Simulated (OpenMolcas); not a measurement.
**One shape, several levels: doublet [CH3BF3Ge]2+**

Wanted: a comparison of 6 runs (UHF/3-21G, UHF/def2-SVP, UB3LYP/6-31G*, U-r2SCAN/def2-SVP, UBLYP/def2-SVP, UPBE/def2-SVP) of doublet [CH3BF3Ge]2+. 

The results are computed with OpenMolcas 26.06.

### Step 1. Starting point

The species is [CH3BF3Ge]2+ (9 atoms), meant as a doublet with charge +2. SMILES of the parent species: `[CH3][Ge+]([F])[B](F)F`. Geometry: a GFN2-xTB relaxation, a rough one for these elements and not checked as a minimum. That shape belongs to the parent species and isn't relaxed for this state.

Bond lengths: C1–Ge2 2.003 Å, Ge2–F3 1.729 Å, Ge2–B4 2.228 Å, B4–F5 1.274 Å, B4–F6 1.276 Å, C1–H7 1.092 Å, C1–H8 1.097 Å, C1–H9 1.097 Å. Some angles: C1–Ge2–F3 103.8°, C1–Ge2–B4 154.9°, F3–Ge2–B4 101.3°, Ge2–B4–F5 115.3°, Ge2–B4–F6 119.5°, F5–B4–F6 125.2°, Ge2–C1–H7 111.8°, Ge2–C1–H8 107.1°, Ge2–C1–H9 107.2°, H7–C1–H8 110.9°.

### Step 2. The energy at UHF/3-21G (run 1)

struct.xyz reads:

```xyz
9

C     -1.827570    -0.232630    -0.019740
Ge     0.127990     0.202360    -0.000590
F      0.165210     1.931220    -0.020140
B      2.303130    -0.280720     0.029180
F      3.084040     0.724700     0.087070
F      2.676590    -1.500590    -0.012720
H     -2.003290    -1.308940    -0.075000
H     -2.263930     0.280640    -0.885140
H     -2.262170     0.183950     0.897070
```

job.input reads:

```
* CH3BF3Ge Hartree-Fock
&GATEWAY
BasLib = $CurrDir
Coord = struct.xyz
Basis = 3-21G
Group = NoSym
&SEWARD
&SCF
UHF
Charge = 2
Spin = 2
Thresholds = 1e-10 1e-07 1e-07 1e-05
PrOrbitals = 1
```

The basis set 3-21G is read from a file made from the Basis Set Exchange's data (not shown).

Command:

```console
$ export MOLCAS_MEM=2480
$ pymolcas job.input > job.log
```

Output:

```text
--- Start Module: gateway ---
[...]
--- Stop Module: gateway /rc=_RC_ALL_IS_WELL_ ---
--- Start Module: seward ---
[...]
      Basis functions           73
--- Stop Module: seward /rc=_RC_ALL_IS_WELL_ ---
[...]
--- Start Module: scf ---
[...]
       Convergence after  26 Iterations
[...]
::    Total SCF energy                              -2425.2613516644
[...]
      Total spin, S                                     0.5255202047
[...]
      Total electronic charge=   71.000000
      Total            charge=    2.000000
[...]
      Dipole Moment (debye):
      Origin of the operator (angstrom)=    0.7575    0.1923    0.0064
                   X= -7.4940E+00               Y= -3.9794E+00               Z= -3.0015E-02           Total=  8.4851E+00
      Center of Charge (angstrom)
[...]
--- Stop Module: scf /rc=_RC_ALL_IS_WELL_ ---
[...]
```

Run time: 6.6 s. Hardware: 1 thread of Arm Neoverse V1, shared host; peak memory 0.54 GiB.

### Step 3. A single-point energy at UHF/def2-SVP (run 2)

geom.xyz reads:

```xyz
9

C     -1.827570    -0.232630    -0.019740
Ge     0.127990     0.202360    -0.000590
F      0.165210     1.931220    -0.020140
B      2.303130    -0.280720     0.029180
F      3.084040     0.724700     0.087070
F      2.676590    -1.500590    -0.012720
H     -2.003290    -1.308940    -0.075000
H     -2.263930     0.280640    -0.885140
H     -2.262170     0.183950     0.897070
```

mol.inp reads:

```
&GATEWAY
BasLib=$CurrDir
Coord=geom.xyz
Basis=def2-SVP
Group=NoSym
&SEWARD
&SCF
UHF
Charge=2
Spin=2
Thresholds=1e-10 1e-07 1e-07 1e-05
PrOrbitals=1 1
```

The basis set def2-SVP is read from a file made from the Basis Set Exchange's data (not shown).

Command:

```console
$ export MOLCAS_MEM=2480
$ pymolcas mol.inp > mol.log
```

Output:

```text
--- Start Module: gateway ---
[...]
--- Stop Module: gateway /rc=_RC_ALL_IS_WELL_ ---
--- Start Module: seward ---
[...]
      Basis functions          117
--- Stop Module: seward /rc=_RC_ALL_IS_WELL_ ---
[...]
--- Start Module: scf ---
[...]
       Convergence after  24 Iterations
[...]
::    Total SCF energy                              -2436.6698178357
[...]
      Total spin, S                                     0.5316972143
[...]
      Total electronic charge=   71.000000
      Total            charge=    2.000000
[...]
      Dipole Moment (debye):
      Origin of the operator (angstrom)=    0.7575    0.1923    0.0064
                   X= -7.5561E+00               Y= -4.1297E+00               Z= -3.0651E-02           Total=  8.6110E+00
      Center of Charge (angstrom)
[...]
--- Stop Module: scf /rc=_RC_ALL_IS_WELL_ ---
[...]
```

Wall time 24 s (1 thread of Arm Neoverse V1, shared host); peak memory 0.84 GiB.

Runs 3 to 4 aren't shown in full; the table further down has their settings and results.

### Step 4. The energy at UBLYP/def2-SVP (run 5)

job.inp reads:

```
* CH3BF3Ge Kohn-Sham DFT
&GATEWAY
BasLib
$CurrDir
Coord
9
angstrom
C       -1.827570      -0.232630      -0.019740
Ge       0.127990       0.202360      -0.000590
F        0.165210       1.931220      -0.020140
B        2.303130      -0.280720       0.029180
F        3.084040       0.724700       0.087070
F        2.676590      -1.500590      -0.012720
H       -2.003290      -1.308940      -0.075000
H       -2.263930       0.280640      -0.885140
H       -2.262170       0.183950       0.897070
Basis
def2-SVP
Group
NoSym
&SEWARD
GridInput
Grid=UltraFine
End of Grid
&SCF
UHF
Charge
2
Spin
2
KSDFT
BLYP
Thresholds
1e-10 1e-07 1e-07 1e-05
PrOrbitals
1 1
```

The basis set def2-SVP is read from a file made from the Basis Set Exchange's data (not shown).

Command:

```console
$ export MOLCAS_MEM=2480
$ pymolcas job.inp > job.log
```

Output:

```text
--- Start Module: gateway ---
[...]
--- Stop Module: gateway /rc=_RC_ALL_IS_WELL_ ---
--- Start Module: seward ---
[...]
      Basis functions          117
--- Stop Module: seward /rc=_RC_ALL_IS_WELL_ ---
[...]
--- Start Module: scf ---
[...]
       Convergence after  31 Iterations
[...]
::    Total KS-DFT energy                           -2439.9983352577
[...]
      Total spin, S                                     0.5012823843
[...]
      Total electronic charge=   71.000000
      Total            charge=    2.000000
[...]
      Dipole Moment (debye):
      Origin of the operator (angstrom)=    0.7575    0.1923    0.0064
                   X= -5.4920E+00               Y= -3.0006E+00               Z= -1.9153E-02           Total=  6.2583E+00
      Center of Charge (angstrom)
[...]
--- Stop Module: scf /rc=_RC_ALL_IS_WELL_ ---
[...]
```

Run time: 96 s. Hardware: 1 thread of Arm Neoverse V1, shared host; peak memory 0.84 GiB.

### Step 5. A single-point energy at UPBE/def2-SVP (run 6)

calc.inp reads:

```
* CH3BF3Ge Kohn-Sham DFT
>>> EXPORT MOLCAS_PRINT=2

&GATEWAY
  BasLib
  $CurrDir
  Coord
  9
  angstrom
  C       -1.827570      -0.232630      -0.019740
  Ge       0.127990       0.202360      -0.000590
  F        0.165210       1.931220      -0.020140
  B        2.303130      -0.280720       0.029180
  F        3.084040       0.724700       0.087070
  F        2.676590      -1.500590      -0.012720
  H       -2.003290      -1.308940      -0.075000
  H       -2.263930       0.280640      -0.885140
  H       -2.262170       0.183950       0.897070
  Basis
  def2-SVP
  Group
  NoSym

&SEWARD
  GridInput
  Grid=UltraFine
  End of Grid

&SCF
  UHF
  Charge
  2
  Spin
  2
  KSDFT
  PBE
  Thresholds
  1e-10 1e-07 1e-07 1e-05
  PrOrbitals
  1 1
```

The basis set def2-SVP is read from a file made from the Basis Set Exchange's data (not shown).

Command:

```console
$ export MOLCAS_MEM=2480
$ pymolcas calc.inp > calc.log
```

Output:

```text
--- Start Module: gateway ---
[...]
--- Stop Module: gateway /rc=_RC_ALL_IS_WELL_ ---
--- Start Module: seward ---
[...]
      Basis functions          117
--- Stop Module: seward /rc=_RC_ALL_IS_WELL_ ---
[...]
--- Start Module: scf ---
[...]
       Convergence after  35 Iterations
[...]
::    Total KS-DFT energy                           -2439.2982821233
[...]
      Total spin, S                                     0.5013263955
[...]
      Total electronic charge=   71.000000
      Total            charge=    2.000000
[...]
      Dipole Moment (debye):
      Origin of the operator (angstrom)=    0.7575    0.1923    0.0064
                   X= -5.4486E+00               Y= -2.9853E+00               Z= -1.8493E-02           Total=  6.2129E+00
      Center of Charge (angstrom)
[...]
--- Stop Module: scf /rc=_RC_ALL_IS_WELL_ ---
[...]
```

Wall time 1.8 min (1 thread of Arm Neoverse V1, shared host); peak memory 0.84 GiB.

### Step 6. The series

```
run                                level  integration grid   energy (Eh)  HOMO energy (eV)  LUMO energy (eV)   ⟨S²⟩  wall time
  1                            UHF/3-21G                 –  -2425.261352            -25.57            -16.05  0.802      6.6 s
  2                         UHF/def2-SVP                 –  -2436.669818            -26.06            -15.78  0.814       24 s
  3  UB3LYP/6-31G* (spherical functions)         UltraFine  -2440.270441            -21.58            -19.24  0.757       80 s
  4                    U-r2SCAN/def2-SVP         UltraFine  -2439.799771            -20.98            -19.76  0.758    2.1 min
  5                       UBLYP/def2-SVP         UltraFine  -2439.998335            -20.27            -19.53  0.753       96 s
  6                        UPBE/def2-SVP         UltraFine  -2439.298282            -20.45            -19.68  0.753    1.8 min
```

### Step 7. Outcome

```
                                 quantity           value
                      run 6: total energy  -2439.29828 Eh
run 6: HOMO energy (highest over α and β)       -20.45 eV
 run 6: LUMO energy (lowest over α and β)       -19.68 eV
                              run 6: ⟨S²⟩           0.753
```

**Reading.** Totals of different functionals can't be ranked against each other. All runs together took 7.3 min, the longest 2.1 min.
